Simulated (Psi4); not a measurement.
**U-wB97X/def2-SVP (core potential) run of CH2NOSn (SMILES O=C=[N][SnH2])**

What is the vertical doublet–quartet gap of CH2NOSn at U-wB97X/def2-SVP (core potential)? 

The results are computed with Psi4 1.11.

## (1) The system as given

The species is CH2NOSn (6 atoms), meant as a doublet with charge 0. SMILES: `O=C=[N][SnH2]`. The coordinates come from a PBE0-D4/def2-TZVP relaxation.

Bond lengths: O1–C2 1.169 Å, C2–N3 1.200 Å, N3–Sn4 2.028 Å, Sn4–H5 1.720 Å, Sn4–H6 1.722 Å. Angles: O1–C2–N3 177.0°, C2–N3–Sn4 143.1°, N3–Sn4–H5 103.3°, N3–Sn4–H6 104.0°, H5–Sn4–H6 112.0°.

## (2) Energy and forces at U-wB97X/def2-SVP (core potential)

The input, calc.dat:

```
memory 2200 mb

molecule mol {
  0 2
  O      2.96743693    -4.02473870     2.31944985
  C      2.02087312    -2.27012799     1.36948452
  N      1.15008732    -0.41063749     0.40761393
  Sn    -2.01917236     0.99475183    -1.22756609
  H     -0.89686402     2.45494321    -3.90625287
  H     -3.14280352     3.13505564     0.94977635
  units au
  symmetry c1
  no_reorient
  no_com
}

set {
  basis def2-SVP
  reference uks
  puream true
  e_convergence 1e-09
  d_convergence 1e-08
  scf_type pk
  dft_radial_points 99
  dft_spherical_points 590
  maxiter 100
}

gradient("wb97x")
```

Started as:

```
$ psi4 calc.dat calc.out -n 1
```

calc.out:

```text
[...]
    !!!  WARNING: ECP capability is in beta. Please check occupations closely.  !!!
[...]
  Running in c1 symmetry.
[...]
  Nuclear repulsion =  157.383907045319347
[...]
  Multiplicity = 2
[...]
  Nalpha       = 23
  Nbeta        = 22
[...]
    Number of basis functions: 78
[...]
   @UKS iter   1:  -383.22533273908857   -1.93276e+00   8.60976e-03 DIIS/ADIIS
[...]
   @UKS iter  14:  -383.41511715642844   -1.58025e-11   8.87391e-09 DIIS
[...]
   @S^2 Observed:                7.532600402E-01
[...]
    Orbital Energies [Eh]
    ---------------------
    Alpha Occupied:
       1A    -19.235401     2A    -14.410439     3A    -10.398639
       4A     -5.233969     5A     -3.584489     6A     -3.582590
       7A     -3.579031     8A     -1.208883     9A     -1.176195
      10A     -1.168485    11A     -1.168244    12A     -1.164999
      13A     -1.164285    14A     -1.033557    15A     -0.690773
      16A     -0.602843    17A     -0.570678    18A     -0.568715
      19A     -0.530632    20A     -0.458410    21A     -0.415032
      22A     -0.386385    23A     -0.315672
    Alpha Virtual:
      24A      0.058217    25A      0.103210    26A      0.108667
[...]
  @UKS Final Energy:  -383.41511715642844
   => Energetics <=
    Nuclear Repulsion Energy =            157.3839070453193472
    One-Electron Energy =                -918.6184724849421173
    Two-Electron Energy =                 405.5385757375935327
    DFT Exchange-Correlation Energy =     -27.7191274543992172
    Empirical Dispersion Energy =           0.0000000000000000
    VV10 Nonlocal Energy =                  0.0000000000000000
    Total Energy =                       -383.4151171564284368
[...]
 Multipole Moments:
 ------------------------------------------------------------------------------------
     Multipole            Electronic (a.u.)      Nuclear  (a.u.)        Total (a.u.)
 ------------------------------------------------------------------------------------
 L = 1.  Multiply by 2.5417464519 to convert [e a0] to [Debye]
 Dipole X            :          3.5103685           -4.5461141           -1.0357456
 Dipole Y            :         21.7942362          -21.2186009            0.5756354
 Dipole Z            :         -0.2564683           -0.3371271           -0.5935954
 Magnitude           :                                                    1.3253228
[...]
  -Total Gradient:
     Atom            X                  Y                   Z
    ------   -----------------  -----------------  -----------------
       1       -0.001347385360     0.003279250183    -0.001640306508
       2       -0.005759942755     0.005208866256    -0.003874140091
       3        0.001310775109    -0.003726683343     0.001802627148
       4        0.003774080582    -0.003477508426     0.002631354920
       5        0.000272208970    -0.000527206901     0.000966288465
       6        0.000759867038    -0.000675531925    -0.000344248241
[...]
```

Wall time 23 s (1 thread of Intel Xeon Platinum 8488C (Sapphire Rapids), shared host); peak memory 0.92 GiB.

## (3) The quartet, same level

The input, ch2nosn.xyz:

```xyz
6
CH2NOSn
O      1.570300    -2.129800     1.227400
C      1.069400    -1.201300     0.724700
N      0.608600    -0.217300     0.215700
Sn    -1.068500     0.526400    -0.649600
H     -0.474600     1.299100    -2.067100
H     -1.663100     1.659000     0.502600
```

The input, job.py:

```python
import psi4

psi4.set_memory(2200000000)
psi4.set_num_threads(1)
psi4.core.set_output_file('run.log', False)

with open('ch2nosn.xyz') as f:
    atoms = ''.join(f.readlines()[2:])
mol = psi4.geometry('0 4\n' + atoms + 'symmetry c1\nno_reorient\nno_com')

psi4.set_options({
    'reference': 'uks',
    'puream': True,
    'e_convergence': 1e-09,
    'd_convergence': 1e-08,
    'scf_type': 'pk',
    'dft_radial_points': 99,
    'dft_spherical_points': 590,
    'maxiter': 100,
})

result, w = psi4.gradient('wb97x/def2-SVP', molecule=mol, return_wfn=True)
psi4.oeprop(w, 'LOWDIN_CHARGES', 'QUADRUPOLE', 'MAYER_INDICES')
print('gradient / Eh bohr^-1')
print(result.np.round(6))
print(f'energy = {w.energy():.10f} Eh')
for k, v in sorted(psi4.core.scalar_variables().items()):
    print(f'{k:45s} {v:18.10f}')
```

Started as:

```
$ python job.py
```

run.log (excerpt; [...] marks lines left out):

```text
[...]
  Running in c1 symmetry.
[...]
  Nuclear repulsion =  157.383906890994979
[...]
  Multiplicity = 4
[...]
  Nalpha       = 24
  Nbeta        = 21
[...]
    Number of basis functions: 78
[...]
   @UKS iter   1:  -382.82095356379193   -1.51078e+00   9.47459e-03 ADIIS/DIIS
[...]
   @UKS iter  33:  -383.17172856069197   -1.01181e-11   7.28464e-09 DIIS
[...]
   @S^2 Observed:                3.772975691E+00
[...]
  @UKS Final Energy:  -383.17172856069197
   => Energetics <=
    Nuclear Repulsion Energy =            157.3839068909949788
    One-Electron Energy =                -917.5511725746737284
    Two-Electron Energy =                 404.6703557180734379
    DFT Exchange-Correlation Energy =     -27.6748185950866130
    Empirical Dispersion Energy =           0.0000000000000000
    VV10 Nonlocal Energy =                  0.0000000000000000
    Total Energy =                       -383.1717285606919745
[...]
  -Total Gradient:
     Atom            X                  Y                   Z
    ------   -----------------  -----------------  -----------------
       1        0.008682573056     0.032148693659    -0.011868932011
       2       -0.057918063316     0.030213283730    -0.024512580079
       3       -0.040533136524    -0.030892488138    -0.005752830057
       4        0.099447592215    -0.033251270522     0.046717698754
       5       -0.006561988491     0.001334883017    -0.001988546479
       6       -0.003412968748     0.000337585528    -0.002626774564
[...]
 Multipole Moments:
 ------------------------------------------------------------------------------------
     Multipole            Electronic (a.u.)      Nuclear  (a.u.)        Total (a.u.)
 ------------------------------------------------------------------------------------
 L = 1.  Multiply by 2.5417464519 to convert [e a0] to [Debye]
 Dipole X            :          5.2409623           -4.5461141            0.6948482
 Dipole Y            :         20.7110006          -21.2186008           -0.5076002
 Dipole Z            :          0.7536719           -0.3371271            0.4165448
 Magnitude           :                                                    0.9560238
 L = 2.  Multiply by 1.3450342976 to convert [e a0^2] to [Debye ang]
 Quadrupole XX       :       -240.5732476          204.5847645          -35.9884831
 Quadrupole XY       :        184.2740414         -182.6202660            1.6537754
[...]
```

The script printed:

```text
gradient / Eh bohr^-1
[[ 0.008683  0.032149 -0.011869]
 [-0.057918  0.030213 -0.024513]
 [-0.040533 -0.030892 -0.005753]
 [ 0.099448 -0.033251  0.046718]
 [-0.006562  0.001335 -0.001989]
 [-0.003413  0.000338 -0.002627]]
energy = -383.1717285607 Eh
CURRENT ENERGY                                   -383.1717285607
CURRENT REFERENCE ENERGY                         -383.1717285607
DD SOLVATION ENERGY                                 0.0000000000
DFT FUNCTIONAL TOTAL ENERGY                      -383.1717285607
DFT TOTAL ENERGY                                 -383.1717285607
DFT VV10 ENERGY                                     0.0000000000
DFT XC ENERGY                                     -27.6748185951
GRID ELECTRONS ALPHA                               24.0000003126
GRID ELECTRONS BETA                                21.0000000967
GRID ELECTRONS TOTAL                               45.0000004093
NUCLEAR REPULSION ENERGY                          157.3839068910
ONE-ELECTRON ENERGY                              -917.5511725747
PCM POLARIZATION ENERGY                             0.0000000000
PE ENERGY                                           0.0000000000
SCF ITERATION ENERGY                             -383.1717285607
SCF ITERATIONS                                     33.0000000000
SCF TOTAL ENERGY                                 -383.1717285607
TWO-ELECTRON ENERGY                               404.6703557181
XC GRID RADIAL POINTS                              99.0000000000
XC GRID SPHERICAL POINTS                          590.0000000000
XC GRID TOTAL POINTS                           334291.0000000000
```

Wall time 40 s (1 thread of Intel Xeon Platinum 8488C (Sapphire Rapids), shared host); peak memory 0.92 GiB.

## (4) Summary of results

Level: U-wB97X/def2-SVP (core potential).

```
                                        quantity          value
                           doublet: total energy  -383.41512 Eh
                          doublet: dipole moment         3.37 D
     doublet: HOMO energy (highest over α and β)       -8.59 eV
      doublet: LUMO energy (lowest over α and β)       -2.29 eV
                                   doublet: ⟨S²⟩          0.753
               doublet: largest force on an atom     0.446 eV/Å
                           quartet: total energy  -383.17173 Eh
                          quartet: dipole moment         2.43 D
     quartet: HOMO energy (highest over α and β)       -3.86 eV
                                   quartet: ⟨S²⟩          3.773
               quartet: largest force on an atom     5.903 eV/Å
vertical energy of the quartet above the doublet       6.623 eV
```

In words: At this shape the quartet lies 6.62 eV (639 kJ/mol) above the doublet. The largest force (doublet) is 0.45 eV/Å: the shape isn't a stationary point for this species at this level.
